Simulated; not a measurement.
# IrRu5: properties of a relaxed candidate, part 2 of 2

Aim: for this structure of IrRu5, see whether it has a gap, which orbitals make up the states near it and how charge is shared, tighten the relaxation, compute its phonons and get its elastic tensor.

DFT PBE, scalar-relativistic, plane waves, PAW. Earlier steps stand in the parts before.

## (5) Linear response at Γ

Contents of input.yaml:

```yaml
crystal:
  lattice:
    - [2.7277314969, 0.0, 0.0]
    - [-1.3638657485, 2.3622847711, 0.0]
    - [0.0, 0.0, 12.9521989947]
  atoms:
    - { symbol: Ru, position: [0.3333333333, 0.6666666667, 0.8299435426] }
    - { symbol: Ru, position: [0.3333333333, 0.6666666667, 0.1700564574] }
    - { symbol: Ru, position: [0.3333333333, 0.6666666667, 0.5] }
    - { symbol: Ru, position: [0.6666666667, 0.3333333333, 0.3339355254] }
    - { symbol: Ru, position: [0.6666666667, 0.3333333333, 0.6660644746] }
    - { symbol: Ir, position: [0.6666666667, 0.3333333333, 0.0] }
basis:
  ecutwfc: 420
kpoints:
  mp_grid: { grid: [18, 18, 4] }
hamiltonian:
  xc: pbe
scf:
  occupations: { method: fermi_dirac, width: 0.15 }
output:
  eigenvalues: true
phonons:
  method: dfpt
  eigenvectors: true
```

Run with:

```
dft run input.yaml --threads 1 --pin off --max-ram 2560MiB --backend cpu --events-out ev --progress --plain --runs-dir out
```

Standard output:

```text
Warning: RAYON_NUM_THREADS=1 ignored (pool sized by the plan → 1); use --threads N
band count auto-derived: 61 (N_el = 97.0; filled up to band 49; 59 by the electrons, moments and atoms)
Engine: dft, x86_64-unknown-linux-gnu
Pseudopotentials: kind: paw
Pseudopotential: Ru, paw, valence charge 16, recommended cutoff 420 eV (normal), Ru.paw
Pseudopotential: Ir, paw, valence charge 17, recommended cutoff 420 eV (normal), Ir.paw
Functional definition: PBE
  parameter kappa = 0.804
  parameter beta = 0.06672455060314922
  exchange = pbe_x(kappa = kappa, mu = beta*pi^2/3)
  correlation = pbe_c(beta = beta)
Crystal: 6 atoms, lattice volume = 83.460 Å³
Basis set: ecut = 420 eV, 1645 PW (Γ), exchange–correlation on 40×40×180 points (8 copies of the dense FFT grid, shifted against one another)
Bands: 61, of which v1, the nominal top of the filled ones, is band 49 counted from 1 (48 counted from 0)
Symmetry: 12 space group operations
k-points: 353 of 1296 (irreducible under 2 space group operations, time reversal used)
Non-local potential: Ru, projectors of the file, l = 0: 3, l = 1: 2, l = 2: 2, l = 3: 1
Non-local potential: Ir, projectors of the file, l = 0: 3, l = 1: 2, l = 2: 2, l = 3: 1
PAW form: soft (Blöchl's): semilocal exchange-correlation on the pseudo side does not see the compensation charge
PAW one-centre angular grid: Ru, 590 points (default); XC on 64 Gauss nodes
PAW one-centre angular grid: Ir, 590 points (default); XC on 64 Gauss nodes
Initial density: superposition of atomic densities (neutral atoms: chi_scale 0, normalization atom), corrected by the library's trained network
Initial wavefunctions: pseudopotential atomic-orbital guess
Functional: x = pbe(κ = 0.804, μ = 0.2195149727645171), c = pbe(β = 0.06672455060314922)
SCF iter   1: F=—  HF=-41329.050276 eV  |F-HF|=—  |Δ(HF+E_count)|=         —  Δρ=8.17e-3  dr2=2.55e-1  ethr=1.77e-3  ⟨swp⟩=5.2  Hψ=68857  notcnv=0  defer=30
preconditioner: auto → Kerker (q_TF=auto, 2.798 Å⁻¹)  [metal: Δε(μ)=0.011 eV  Ē_g=6.369 eV  σ=0.150 eV  W_gap=0.02  n_scr=28 (ndim 8)  ℏωp=28.5 eV  f_vac=0.000  D(μ)=5.06/eV (n_scr^D=66)]
SCF iter   2: F=—  HF=-41329.057217 eV  |F-HF|=—  |Δ(HF+E_count)|=   6.94e-3  Δρ=4.73e-3  dr2=1.01e-1  ethr=2.63e-4  ⟨swp⟩=1.0  Hψ=25063  notcnv=0  defer=30
SCF iter   3: F=—  HF=-41329.058636 eV  |F-HF|=—  |Δ(HF+E_count)|=   1.42e-3  Δρ=5.70e-4  dr2=2.72e-3  ethr=1.04e-4  ⟨swp⟩=1.0  Hψ=21457  notcnv=0  defer=30
SCF iter   4: F=—  HF=-41329.058501 eV  |F-HF|=—  |Δ(HF+E_count)|=   1.35e-4  Δρ=2.20e-4  dr2=4.55e-4  ethr=2.81e-6  ⟨swp⟩=1.0  Hψ=21458  notcnv=0  defer=30
SCF iter   5: F=—  HF=-41329.058490 eV  |F-HF|=—  |Δ(HF+E_count)|=   1.15e-5  Δρ=8.52e-5  dr2=6.57e-6  ethr=4.69e-7  ⟨swp⟩=1.4  Hψ=21695  notcnv=0  defer=30
SCF iter   6: F=—  HF=-41329.058498 eV  |F-HF|=—  |Δ(HF+E_count)|=   7.99e-6  Δρ=2.07e-5  dr2=6.66e-7  ethr=6.77e-9  ⟨swp⟩=2.0  Hψ=38120  notcnv=0  defer=30
SCF iter   7: F=—  HF=-41329.058498 eV  |F-HF|=—  |Δ(HF+E_count)|=   2.21e-8  Δρ=4.79e-6  dr2=4.81e-8  ethr=6.87e-10  ⟨swp⟩=1.0  Hψ=21786  notcnv=0  defer=30
SCF iter   8: F=—  HF=-41329.058498 eV  |F-HF|=—  |Δ(HF+E_count)|=   3.25e-9  Δρ=1.04e-6  dr2=3.99e-9  ethr=4.96e-11  ⟨swp⟩=1.6  Hψ=25502  notcnv=0  defer=30
SCF iter   9: F=—  HF=-41329.058498 eV  |F-HF|=—  |Δ(HF+E_count)|=  8.73e-11  Δρ=2.49e-7  dr2=1.27e-10  ethr=4.11e-12  ⟨swp⟩=1.1  Hψ=21506  notcnv=0  defer=30
SCF iter  10: F=-41329.058498 eV  HF=-41329.058498 eV  |F-HF|=7.28e-12  |Δ(HF+E_count)|=    0.00e0  Δρ=5.76e-8  dr2=3.28e-12  ethr=1.00e-12  ⟨swp⟩=6.0  Hψ=88309  notcnv=0
SCF 1 converged in 10 iterations: F = -41329.058498 eV  dr2 = 3.28e-12
DFPT response loops at Γ: preconditioner auto → Kerker (q_TF=auto, 2.798 Å⁻¹) (partly filled bands, converged f_vac=0.000); β = 1.00, the filter's whole step (`scf.mixing.beta` (0.50) is not read by the response loops under this deck's `scf.mixing.preconditioner`; to damp them name `kerker` or `kerker_dos`, under which they read `scf.mixing.beta`, and type it under 1.00, their step now; both keys bind the ground state too); Broyden in place of MSR1
the run's response loops start from zero, take more passes and end by a threshold: the memory limit or budget leaves too little room for the subspace of the ground state's own states beside the solves, or none could be made (phonons.method)
```

Run time: 46 min. Hardware: 1 thread of Intel Xeon at 2.50GHz (Skylake/Cascade Lake), shared host.

The run hit its time limit, so its numbers aren't used.

## (6) Strained cells: the elastic tensor

input.yaml: that of step 5 with these lines changed.

```diff
@@ -21,5 +21,8 @@
 output:
+  forces: true
+  stress: true
   eigenvalues: true
-phonons:
-  method: dfpt
-  eigenvectors: true
+elastic:
+  mode: relaxed_ion
+  amplitude: 0.005
+  stencil: two_point
```

Run with:

```
dft run input.yaml --threads 1 --pin off --max-ram 2560MiB --backend cpu --events-out ev --progress --plain --runs-dir out
```

Standard output:

```text
Warning: RAYON_NUM_THREADS=1 ignored (pool sized by the plan → 1); use --threads N
band count auto-derived: 62 (N_el = 97.0; filled up to band 49; 59 by the electrons, moments and atoms)
Engine: dft, x86_64-unknown-linux-gnu
Pseudopotentials: kind: paw
Pseudopotential: Ru, paw, valence charge 16, recommended cutoff 420 eV (normal), Ru.paw
Pseudopotential: Ir, paw, valence charge 17, recommended cutoff 420 eV (normal), Ir.paw
Functional definition: PBE
  parameter kappa = 0.804
  parameter beta = 0.06672455060314922
  exchange = pbe_x(kappa = kappa, mu = beta*pi^2/3)
  correlation = pbe_c(beta = beta)
Crystal: 6 atoms, lattice volume = 83.460 Å³
Basis set: ecut = 420 eV, 1645 PW (Γ), exchange–correlation on 40×40×180 points (8 copies of the dense FFT grid, shifted against one another)
Bands: 62, of which v1, the nominal top of the filled ones, is band 49 counted from 1 (48 counted from 0)
Symmetry: 12 space group operations
Space group: P-6m2 (ITA 187), of the structure as read, at distance tolerance 4.4e-5 Å
k-points: 111 of 1296 (time reversal used)
Non-local potential: Ru, projectors of the file, l = 0: 3, l = 1: 2, l = 2: 2, l = 3: 1
Non-local potential: Ir, projectors of the file, l = 0: 3, l = 1: 2, l = 2: 2, l = 3: 1
PAW form: soft (Blöchl's): semilocal exchange-correlation on the pseudo side does not see the compensation charge
PAW one-centre angular grid: Ru, 590 points (default); XC on 64 Gauss nodes
PAW one-centre angular grid: Ir, 590 points (default); XC on 64 Gauss nodes
Initial density: superposition of atomic densities (neutral atoms: chi_scale 0, normalization atom), corrected by the library's trained network
Initial wavefunctions: pseudopotential atomic-orbital guess
Functional: x = pbe(κ = 0.804, μ = 0.2195149727645171), c = pbe(β = 0.06672455060314922)
SCF iter   1: F=—  HF=-41329.050151 eV  |F-HF|=—  |Δ(HF+E_count)|=         —  Δρ=8.17e-3  dr2=2.55e-1  ethr=1.77e-3  ⟨swp⟩=5.4  Hψ=22297  notcnv=0  defer=19
preconditioner: auto → Kerker (q_TF=auto, 2.798 Å⁻¹)  [metal: Δε(μ)=0.011 eV  Ē_g=6.963 eV  σ=0.150 eV  W_gap=0.02  n_scr=28 (ndim 8)  ℏωp=28.5 eV  f_vac=0.000  D(μ)=5.06/eV (n_scr^D=66)]
SCF iter   2: F=—  HF=-41329.057189 eV  |F-HF|=—  |Δ(HF+E_count)|=   7.04e-3  Δρ=4.74e-3  dr2=1.01e-1  ethr=2.63e-4  ⟨swp⟩=1.0  Hψ=7992  notcnv=0  defer=19
SCF iter   3: F=—  HF=-41329.058605 eV  |F-HF|=—  |Δ(HF+E_count)|=   1.42e-3  Δρ=5.75e-4  dr2=2.73e-3  ethr=1.04e-4  ⟨swp⟩=1.0  Hψ=6825  notcnv=0  defer=19
SCF iter   4: F=—  HF=-41329.058474 eV  |F-HF|=—  |Δ(HF+E_count)|=   1.31e-4  Δρ=2.21e-4  dr2=4.69e-4  ethr=2.81e-6  ⟨swp⟩=1.0  Hψ=6827  notcnv=0  defer=19
SCF iter   5: F=—  HF=-41329.058463 eV  |F-HF|=—  |Δ(HF+E_count)|=   1.10e-5  Δρ=8.59e-5  dr2=6.78e-6  ethr=4.84e-7  ⟨swp⟩=1.3  Hψ=6867  notcnv=0  defer=19
SCF iter   6: F=—  HF=-41329.058498 eV  |F-HF|=—  |Δ(HF+E_count)|=   3.48e-5  Δρ=2.11e-5  dr2=6.79e-7  ethr=6.99e-9  ⟨swp⟩=2.0  Hψ=12140  notcnv=0  defer=19
SCF iter   7: F=—  HF=-41329.058498 eV  |F-HF|=—  |Δ(HF+E_count)|=   2.28e-8  Δρ=4.84e-6  dr2=4.71e-8  ethr=7.00e-10  ⟨swp⟩=1.0  Hψ=6825  notcnv=0  defer=19
SCF iter   8: F=—  HF=-41329.058498 eV  |F-HF|=—  |Δ(HF+E_count)|=   3.17e-9  Δρ=1.05e-6  dr2=4.03e-9  ethr=4.86e-11  ⟨swp⟩=1.5  Hψ=7777  notcnv=0  defer=19
SCF iter   9: F=—  HF=-41329.058498 eV  |F-HF|=—  |Δ(HF+E_count)|=  5.82e-11  Δρ=2.60e-7  dr2=1.31e-10  ethr=4.15e-12  ⟨swp⟩=1.1  Hψ=6835  notcnv=0  defer=19
SCF iter  10: F=—  HF=-41329.058498 eV  |F-HF|=—  |Δ(HF+E_count)|=  7.28e-12  Δρ=5.94e-8  dr2=3.55e-12  ethr=1.35e-13 (applied; sched 1.00e-12)  ⟨swp⟩=2.2  Hψ=9601  notcnv=0  defer=27
SCF iter  11: F=—  HF=-41329.058498 eV  |F-HF|=—  |Δ(HF+E_count)|=  7.28e-12  Δρ=1.25e-8  dr2=2.66e-13  ethr=3.66e-15 (applied; sched 1.00e-12)  ⟨swp⟩=2.2  Hψ=10367  notcnv=0  defer=57
SCF iter  12: F=-41329.058498 eV  HF=-41329.058498 eV  |F-HF|=7.28e-12  |Δ(HF+E_count)|=  7.28e-12  Δρ=2.86e-9  dr2=9.28e-15  ethr=1.00e-12  ⟨swp⟩=5.0  Hψ=19231  notcnv=0
SCF 1 converged in 12 iterations: F = -41329.058498 eV  dr2 = 9.28e-15
relax step   1: F+E_penalty+E_count = -41329.05849775 eV  Δ(F+E_penalty+E_count) = +0.000e0 eV  max|allowed force component| = 8.215e-5 eV/Å  Δτ_max = 0.0000 Å  (12 SCF iters, accepted)
Initial density: handed on by an earlier stage of this run
Initial wavefunctions: pseudopotential atomic-orbital guess (no wavefunctions were taken with the density)
iter 1 solved again at ethr=2.85e-6 eV; its pass at ethr=3.10e-3 eV (dr2=2.76e-3 eV) is discarded
SCF iter   1: F=—  HF=-41329.058511 eV  |F-HF|=—  |Δ(HF+E_count)|=         —  Δρ=4.64e-4  dr2=2.74e-3  ethr=2.85e-6  ⟨swp⟩=2.7  Hψ=35175  notcnv=0
preconditioner: auto → Kerker (q_TF=auto, 2.798 Å⁻¹)  [metal: Δε(μ)=0.008 eV  Ē_g=6.966 eV  σ=0.150 eV  W_gap=0.01  n_scr=28 (ndim 8)  ℏωp=28.5 eV  f_vac=0.000  D(μ)=5.09/eV (n_scr^D=66)]
SCF iter   2: F=—  HF=-41329.058476 eV  |F-HF|=—  |Δ(HF+E_count)|=   3.47e-5  Δρ=2.40e-4  dr2=1.05e-3  ethr=2.82e-6  ⟨swp⟩=1.0  Hψ=6882  notcnv=0
SCF iter   3: F=—  HF=-41329.058459 eV  |F-HF|=—  |Δ(HF+E_count)|=   1.68e-5  Δρ=4.30e-5  dr2=4.62e-5  ethr=1.09e-6  ⟨swp⟩=1.0  Hψ=6882  notcnv=0
SCF iter   4: F=—  HF=-41329.058492 eV  |F-HF|=—  |Δ(HF+E_count)|=   3.30e-5  Δρ=1.29e-5  dr2=5.12e-7  ethr=4.76e-8  ⟨swp⟩=1.0  Hψ=6882  notcnv=0
SCF iter   5: F=—  HF=-41329.058498 eV  |F-HF|=—  |Δ(HF+E_count)|=   5.31e-6  Δρ=3.16e-6  dr2=4.52e-8  ethr=5.28e-10  ⟨swp⟩=2.2  Hψ=10810  notcnv=0
SCF iter   6: F=—  HF=-41329.058498 eV  |F-HF|=—  |Δ(HF+E_count)|=   2.84e-9  Δρ=1.10e-6  dr2=1.51e-9  ethr=4.66e-11  ⟨swp⟩=1.6  Hψ=8314  notcnv=0
SCF iter   7: F=—  HF=-41329.058498 eV  |F-HF|=—  |Δ(HF+E_count)|=  5.82e-11  Δρ=2.81e-7  dr2=1.66e-10  ethr=1.56e-12  ⟨swp⟩=2.0  Hψ=9654  notcnv=0
SCF iter   8: F=—  HF=-41329.058498 eV  |F-HF|=—  |Δ(HF+E_count)|=  7.28e-12  Δρ=7.89e-8  dr2=5.38e-12  ethr=1.71e-13 (applied; sched 1.00e-12)  ⟨swp⟩=1.4  Hψ=7027  notcnv=0
SCF iter   9: F=—  HF=-41329.058498 eV  |F-HF|=—  |Δ(HF+E_count)|=    0.00e0  Δρ=1.84e-8  dr2=6.05e-13  ethr=5.55e-15 (applied; sched 1.00e-12)  ⟨swp⟩=2.5  Hψ=12051  notcnv=0
SCF iter  10: F=-41329.058498 eV  HF=-41329.058498 eV  |F-HF|=0.00e0  |Δ(HF+E_count)|=  7.28e-12  Δρ=3.32e-9  dr2=1.95e-14  ethr=1.00e-12  ⟨swp⟩=3.4  Hψ=18555  notcnv=0
SCF 2 converged in 10 iterations: F = -41329.058498 eV  dr2 = 1.95e-14
relax step   2: F+E_penalty+E_count = -41329.05849775 eV  Δ(F+E_penalty+E_count) = -5.821e-11 eV  max|allowed force component| = 6.551e-5 eV/Å  Δτ_max = 0.0000 Å  (10 SCF iters, accepted)
Initial wavefunctions: those handed on with the density
iter 1 solved again at ethr=2.16e-12 eV; its pass at ethr=3.10e-3 eV (dr2=2.09e-9 eV) is discarded
SCF iter   1: F=—  HF=-41329.058464 eV  |F-HF|=—  |Δ(HF+E_count)|=         —  Δρ=1.13e-6  dr2=2.30e-9  ethr=2.16e-12  ⟨swp⟩=2.3  Hψ=26548  notcnv=0
SCF iter   2: F=—  HF=-41329.058498 eV  |F-HF|=—  |Δ(HF+E_count)|=   3.36e-5  Δρ=6.94e-7  dr2=8.73e-10  ethr=2.16e-12  ⟨swp⟩=2.0  Hψ=12731  notcnv=0
SCF iter   3: F=—  HF=-41329.058498 eV  |F-HF|=—  |Δ(HF+E_count)|=  3.64e-11  Δρ=1.79e-7  dr2=7.59e-11  ethr=9.00e-13 (applied; sched 1.00e-12)  ⟨swp⟩=1.0  Hψ=6826  notcnv=0
SCF iter   4: F=—  HF=-41329.058498 eV  |F-HF|=—  |Δ(HF+E_count)|=    0.00e0  Δρ=1.35e-7  dr2=1.37e-11  ethr=7.82e-14 (applied; sched 1.00e-12)  ⟨swp⟩=1.0  Hψ=6826  notcnv=0
SCF iter   5: F=—  HF=-41329.058498 eV  |F-HF|=—  |Δ(HF+E_count)|=  7.28e-12  Δρ=6.24e-8  dr2=2.64e-12  ethr=1.41e-14 (applied; sched 1.00e-12)  ⟨swp⟩=1.0  Hψ=6826  notcnv=0
SCF iter   6: F=—  HF=-41329.058498 eV  |F-HF|=—  |Δ(HF+E_count)|=  7.28e-12  Δρ=2.33e-8  dr2=8.07e-13  ethr=2.72e-15 (applied; sched 1.00e-12)  ⟨swp⟩=2.1  Hψ=7835  notcnv=0
iter 7 did not close the SCF: its close was put off for the readings that it lacked (scf_convergence_deferred on its scf_iter line)
SCF iter   7: F=-41329.058498 eV  HF=-41329.058498 eV  |F-HF|=7.28e-12  |Δ(HF+E_count)|=  7.28e-12  Δρ=1.31e-8  dr2=3.48e-14  ethr=8.32e-16 (applied; sched 1.00e-12)  ⟨swp⟩=1.3  Hψ=6890  notcnv=0
iter 8 did not close the SCF: its close was put off for the readings that it lacked (scf_convergence_deferred on its scf_iter line)
SCF iter   8: F=-41329.058498 eV  HF=-41329.058498 eV  |F-HF|=0.00e0  |Δ(HF+E_count)|=  7.28e-12  Δρ=4.78e-9  dr2=4.76e-15  ethr=1.03e-16 (applied; sched 1.00e-12)  ⟨swp⟩=1.7  Hψ=7010  notcnv=0  defer=1
iter 9 did not close the SCF: its close was put off for the readings that it lacked (scf_convergence_deferred on its scf_iter line)
SCF iter   9: F=-41329.058498 eV  HF=-41329.058498 eV  |F-HF|=7.28e-12  |Δ(HF+E_count)|=  7.28e-12  Δρ=1.41e-9  dr2=4.91e-16  ethr=1.03e-16 (applied; sched 1.00e-12)  ⟨swp⟩=1.0  Hψ=6826  notcnv=0  defer=1
iter 10 did not close the SCF: its close was put off for the readings that it lacked (scf_convergence_deferred on its scf_iter line)
SCF iter  10: F=-41329.058498 eV  HF=-41329.058498 eV  |F-HF|=7.28e-12  |Δ(HF+E_count)|=    0.00e0  Δρ=7.49e-11  dr2=3.96e-18  ethr=1.03e-16 (applied; sched 1.00e-12)  ⟨swp⟩=1.0  Hψ=6826  notcnv=0  defer=1
SCF iter  11: F=-41329.058498 eV  HF=-41329.058498 eV  |F-HF|=7.28e-12  |Δ(HF+E_count)|=  7.28e-12  Δρ=1.26e-11  dr2=7.16e-20  ethr=1.00e-12  ⟨swp⟩=1.0  Hψ=14153  notcnv=0
SCF 3 converged in 11 iterations: F = -41329.058498 eV  dr2 = 7.16e-20
relax step   3: F+E_penalty+E_count = -41329.05849775 eV  Δ(F+E_penalty+E_count) = -7.567e-10 eV  max|allowed force component| = 4.402e-6 eV/Å  Δτ_max = 0.0000 Å  (11 SCF iters, accepted)
[... 39 lines left out ...]
relax step   1: F+E_penalty+E_count = -41329.05468741 eV  Δ(F+E_penalty+E_count) = +0.000e0 eV  max|allowed force component| = 1.260e-2 eV/Å  Δτ_max = 0.0000 Å  (11 SCF iters, accepted)
[... 12 lines left out ...]
relax step   2: F+E_penalty+E_count = -41329.05471677 eV  Δ(F+E_penalty+E_count) = -2.937e-5 eV  max|allowed force component| = 3.760e-4 eV/Å  Δτ_max = 0.0010 Å  (9 SCF iters, accepted)
[... 15 lines left out ...]
relax step   3: F+E_penalty+E_count = -41329.05471680 eV  Δ(F+E_penalty+E_count) = -2.540e-8 eV  max|allowed force component| = 6.352e-5 eV/Å  Δτ_max = 0.0000 Å  (10 SCF iters, accepted)
[... 16 lines left out ...]
relax step   4: F+E_penalty+E_count = -41329.05471680 eV  Δ(F+E_penalty+E_count) = -2.692e-10 eV  max|allowed force component| = 4.185e-5 eV/Å  Δτ_max = 0.0000 Å  (11 SCF iters, accepted)
iter 1 solved again at ethr=1.00e-12 eV; its pass at ethr=3.10e-3 eV (dr2=9.06e-11 eV) is discarded
SCF iter   1: F=—  HF=-41329.054684 eV  |F-HF|=—  |Δ(HF+E_count)|=         —  Δρ=8.09e-7  dr2=1.01e-10  ethr=1.00e-12  ⟨swp⟩=2.0  Hψ=64938  notcnv=0
SCF iter   2: F=—  HF=-41329.054717 eV  |F-HF|=—  |Δ(HF+E_count)|=   3.32e-5  Δρ=3.72e-7  dr2=1.96e-11  ethr=1.04e-13 (applied; sched 1.00e-12)  ⟨swp⟩=3.0  Hψ=45047  notcnv=0
SCF iter   3: F=—  HF=-41329.054717 eV  |F-HF|=—  |Δ(HF+E_count)|=  7.28e-12  Δρ=2.52e-7  dr2=8.99e-12  ethr=2.02e-14 (applied; sched 1.00e-12)  ⟨swp⟩=1.0  Hψ=16926  notcnv=0
SCF iter   4: F=—  HF=-41329.054717 eV  |F-HF|=—  |Δ(HF+E_count)|=  1.46e-11  Δρ=1.32e-7  dr2=2.65e-12  ethr=9.26e-15 (applied; sched 1.00e-12)  ⟨swp⟩=1.0  Hψ=16926  notcnv=0
SCF iter   5: F=—  HF=-41329.054717 eV  |F-HF|=—  |Δ(HF+E_count)|=  1.46e-11  Δρ=1.08e-7  dr2=1.79e-12  ethr=2.73e-15 (applied; sched 1.00e-12)  ⟨swp⟩=1.0  Hψ=16926  notcnv=0
SCF iter   6: F=—  HF=-41329.054717 eV  |F-HF|=—  |Δ(HF+E_count)|=    0.00e0  Δρ=9.23e-8  dr2=1.31e-12  ethr=1.84e-15 (applied; sched 1.00e-12)  ⟨swp⟩=1.0  Hψ=16926  notcnv=0
SCF iter   7: F=—  HF=-41329.054717 eV  |F-HF|=—  |Δ(HF+E_count)|=  7.28e-12  Δρ=7.86e-8  dr2=9.52e-13  ethr=1.35e-15 (applied; sched 1.00e-12)  ⟨swp⟩=1.0  Hψ=16926  notcnv=0
SCF iter   8: F=—  HF=-41329.054717 eV  |F-HF|=—  |Δ(HF+E_count)|=  7.28e-12  Δρ=5.36e-8  dr2=4.41e-13  ethr=9.81e-16 (applied; sched 1.00e-12)  ⟨swp⟩=1.0  Hψ=16926  notcnv=0
SCF iter   9: F=—  HF=-41329.054717 eV  |F-HF|=—  |Δ(HF+E_count)|=  1.46e-11  Δρ=3.41e-8  dr2=1.78e-13  ethr=4.55e-16 (applied; sched 1.00e-12)  ⟨swp⟩=1.0  Hψ=16926  notcnv=0
iter 10 did not close the SCF: its close was put off for the readings that it lacked (scf_convergence_deferred on its scf_iter line)
SCF iter  10: F=-41329.054717 eV  HF=-41329.054717 eV  |F-HF|=2.18e-11  |Δ(HF+E_count)|=    0.00e0  Δρ=5.93e-10  dr2=2.24e-16  ethr=1.83e-16 (applied; sched 1.00e-12)  ⟨swp⟩=2.4  Hψ=24691  notcnv=0
iter 11 did not close the SCF: its close was put off for the readings that it lacked (scf_convergence_deferred on its scf_iter line)
SCF iter  11: F=-41329.054717 eV  HF=-41329.054717 eV  |F-HF|=7.28e-12  |Δ(HF+E_count)|=  1.46e-11  Δρ=3.23e-10  dr2=8.16e-17  ethr=1.03e-16 (applied; sched 1.00e-12)  ⟨swp⟩=1.0  Hψ=16926  notcnv=0
iter 12 did not close the SCF: its close was put off for the readings that it lacked (scf_convergence_deferred on its scf_iter line)
SCF iter  12: F=-41329.054717 eV  HF=-41329.054717 eV  |F-HF|=7.28e-12  |Δ(HF+E_count)|=  7.28e-12  Δρ=1.24e-10  dr2=1.46e-17  ethr=1.03e-16 (applied; sched 1.00e-12)  ⟨swp⟩=1.0  Hψ=16926  notcnv=0
iter 13 did not close the SCF: its close was put off for the readings that it lacked (scf_convergence_deferred on its scf_iter line)
SCF iter  13: F=-41329.054717 eV  HF=-41329.054717 eV  |F-HF|=7.28e-12  |Δ(HF+E_count)|=  7.28e-12  Δρ=4.58e-11  dr2=2.18e-18  ethr=1.03e-16 (applied; sched 1.00e-12)  ⟨swp⟩=1.0  Hψ=16926  notcnv=0
SCF iter  14: F=-41329.054717 eV  HF=-41329.054717 eV  |F-HF|=0.00e0  |Δ(HF+E_count)|=  7.28e-12  Δρ=2.51e-11  dr2=8.09e-19  ethr=1.00e-12  ⟨swp⟩=1.6  Hψ=35765  notcnv=0
SCF 9 converged in 14 iterations: F = -41329.054717 eV  dr2 = 8.09e-19
Crystal: 6 atoms, lattice volume = 83.877 Å³
Basis set: ecut = 420 eV, 1653 PW (Γ), exchange–correlation on 40×40×180 points (8 copies of the dense FFT grid, shifted against one another)
iter 1 solved again at ethr=2.09e-4 eV; its pass at ethr=3.10e-3 eV (dr2=2.03e-1 eV) is discarded
SCF iter   1: F=—  HF=-41329.128872 eV  |F-HF|=—  |Δ(HF+E_count)|=         —  Δρ=1.85e-2  dr2=2.00e-1  ethr=2.09e-4  ⟨swp⟩=1.2  Hψ=71523  notcnv=0
preconditioner: auto → Kerker (q_TF=auto, 2.795 Å⁻¹)  [metal: Δε(μ)=0.002 eV  Ē_g=6.897 eV  σ=0.150 eV  W_gap=0.00  n_scr=28 (ndim 8)  ℏωp=28.4 eV  f_vac=0.000  D(μ)=5.22/eV (n_scr^D=66)]
SCF iter   2: F=—  HF=-41329.066167 eV  |F-HF|=—  |Δ(HF+E_count)|=   6.27e-2  Δρ=7.46e-3  dr2=3.53e-2  ethr=2.06e-4  ⟨swp⟩=2.1  Hψ=26884  notcnv=0
SCF iter   3: F=—  HF=-41329.054597 eV  |F-HF|=—  |Δ(HF+E_count)|=   1.16e-2  Δρ=1.25e-3  dr2=7.06e-4  ethr=3.64e-5  ⟨swp⟩=2.9  Hψ=33479  notcnv=0
SCF iter   4: F=—  HF=-41329.054764 eV  |F-HF|=—  |Δ(HF+E_count)|=   1.67e-4  Δρ=1.64e-4  dr2=2.06e-5  ethr=7.28e-7  ⟨swp⟩=2.6  Hψ=29782  notcnv=0
SCF iter   5: F=—  HF=-41329.054797 eV  |F-HF|=—  |Δ(HF+E_count)|=   3.25e-5  Δρ=5.61e-5  dr2=3.43e-6  ethr=2.13e-8  ⟨swp⟩=2.1  Hψ=24842  notcnv=0
SCF iter   6: F=—  HF=-41329.054803 eV  |F-HF|=—  |Δ(HF+E_count)|=   5.95e-6  Δρ=9.38e-6  dr2=1.20e-7  ethr=3.54e-9  ⟨swp⟩=2.1  Hψ=27749  notcnv=0
SCF iter   7: F=—  HF=-41329.054803 eV  |F-HF|=—  |Δ(HF+E_count)|=   4.80e-9  Δρ=2.00e-6  dr2=1.14e-8  ethr=1.24e-10  ⟨swp⟩=1.4  Hψ=17518  notcnv=0
SCF iter   8: F=—  HF=-41329.054803 eV  |F-HF|=—  |Δ(HF+E_count)|=  3.42e-10  Δρ=6.63e-7  dr2=1.69e-9  ethr=1.18e-11  ⟨swp⟩=1.1  Hψ=16981  notcnv=0
SCF iter   9: F=—  HF=-41329.054803 eV  |F-HF|=—  |Δ(HF+E_count)|=  5.82e-11  Δρ=1.72e-7  dr2=8.60e-11  ethr=1.74e-12  ⟨swp⟩=1.6  Hψ=17466  notcnv=0
SCF iter  10: F=—  HF=-41329.054803 eV  |F-HF|=—  |Δ(HF+E_count)|=  7.28e-12  Δρ=4.45e-8  dr2=1.72e-12  ethr=8.87e-14 (applied; sched 1.00e-12)  ⟨swp⟩=1.4  Hψ=18039  notcnv=0
SCF iter  11: F=—  HF=-41329.054803 eV  |F-HF|=—  |Δ(HF+E_count)|=    0.00e0  Δρ=9.92e-9  dr2=3.18e-13  ethr=1.78e-15 (applied; sched 1.00e-12)  ⟨swp⟩=2.3  Hψ=28615  notcnv=0
SCF iter  12: F=-41329.054803 eV  HF=-41329.054803 eV  |F-HF|=7.28e-12  |Δ(HF+E_count)|=  7.28e-12  Δρ=2.81e-9  dr2=1.11e-14  ethr=1.00e-12  ⟨swp⟩=3.1  Hψ=45011  notcnv=0
SCF 10 converged in 12 iterations: F = -41329.054803 eV  dr2 = 1.11e-14
relax step   1: F+E_penalty+E_count = -41329.05480281 eV  Δ(F+E_penalty+E_count) = +0.000e0 eV  max|allowed force component| = 1.198e-2 eV/Å  Δτ_max = 0.0000 Å  (12 SCF iters, accepted)
```

Run time: 28 min. Hardware: 1 thread of Intel Xeon at 2.50GHz (Skylake/Cascade Lake), shared host.

Time ran out before the run ended; nothing from it is used below.

## (7) What came out

The summary covers parts 1 to 2.

| quantity | value |
| --- | --- |
| gap | none (metal) |
| states at the Fermi level | 5.02 per eV per cell |
| Bader charges | Ru -0.01 to +0.10, Ir -0.21 e |

There is no gap at this level. Of the projected weight within 0.25 eV of the Fermi level, the largest part is Ru 4d (81 %). Bader charges go up to 0.2 e. These runs have no spin-orbit coupling; with Ir it would split and shift bands.
